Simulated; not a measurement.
Working through a ladder of basis sets of FHInO, SMILES [OH][In][F]

Program: the program's Python interface.

Run as a notebook:

In [1]:
```python
import dft as az

XC = "pbe0"
```

In [2]:
```python
molecule = (
    az.Crystal.molecule()
    .atom("O", (-0.7324, -0.0529, 0.6814))
    .atom("In", (0.9065, -0.3685, -0.6366))
    .atom("F", (0.9348, 1.247, -0.4651))
    .atom("H", (-1.0534, -0.8859, 0.3999))
)
```

In [3]:
```python
setup = (
    molecule.calculation()
    .functional(XC)
    .spin("collinear", total=1)
)
```

In [4]:
```python
energies = {}
for basis in ["def2-SVP", "def2-SVPD", "def2-TZVP", "def2-TZVPP"]:
    report = setup.basis(gaussian=basis).run().report
    size = report["n_frozen"] + report["n_occupied"][0] + report["n_virtual"][0]
    energies[basis] = (report["reference_energy_ev"] / 27.211386246, report["free_energy_ev"] / 27.211386246)
    print(f"{basis:14s} {size:4d} orbitals  reference {energies[basis][0]:14.6f} Ha  total {energies[basis][1]:14.6f} Ha")
```
```text
def2-SVP         59 orbitals  reference    -365.374180 Ha  total    -365.374180 Ha
def2-SVPD        86 orbitals  reference    -365.400306 Ha  total    -365.400306 Ha
def2-TZVP       118 orbitals  reference    -365.620475 Ha  total    -365.620475 Ha
def2-TZVPP      126 orbitals  reference    -365.622347 Ha  total    -365.622347 Ha
```

In [5]:
```python
last = energies["def2-TZVPP"][1]
for basis, (_, total) in energies.items():
    print(f"{basis:14s} lies {27.211386 * (total - last):9.4f} eV above def2-TZVPP")
```
```text
def2-SVP       lies    6.7530 eV above def2-TZVPP
def2-SVPD      lies    6.0420 eV above def2-TZVPP
def2-TZVP      lies    0.0510 eV above def2-TZVPP
def2-TZVPP     lies    0.0000 eV above def2-TZVPP
```

Against def2-SVP: def2-SVPD -26.1 mHa, def2-TZVP -246.3 mHa and def2-TZVPP -248.2 mHa. The last step alone is -1.87 mHa (these two sets differ little on atoms other than hydrogen). From the first set to the last the time grows from 3.2 to 5.9 s.

The drop along the ladder measures the basis error, and is no property of the molecule. The geometry is a force-field or estimated start, not a minimum of this method, and the last set is no limit. Much of the fall in a total is atomic energy, which cancels in bond and reaction energies. def2 sets replace the cores of elements past krypton by effective core potentials. The run takes the species as open-shell (spin multiplicity 2), which needn't be its ground state. Run time: 19 s on 1 thread of Arm Neoverse V1, on a shared host, peak memory 0.32 GiB.
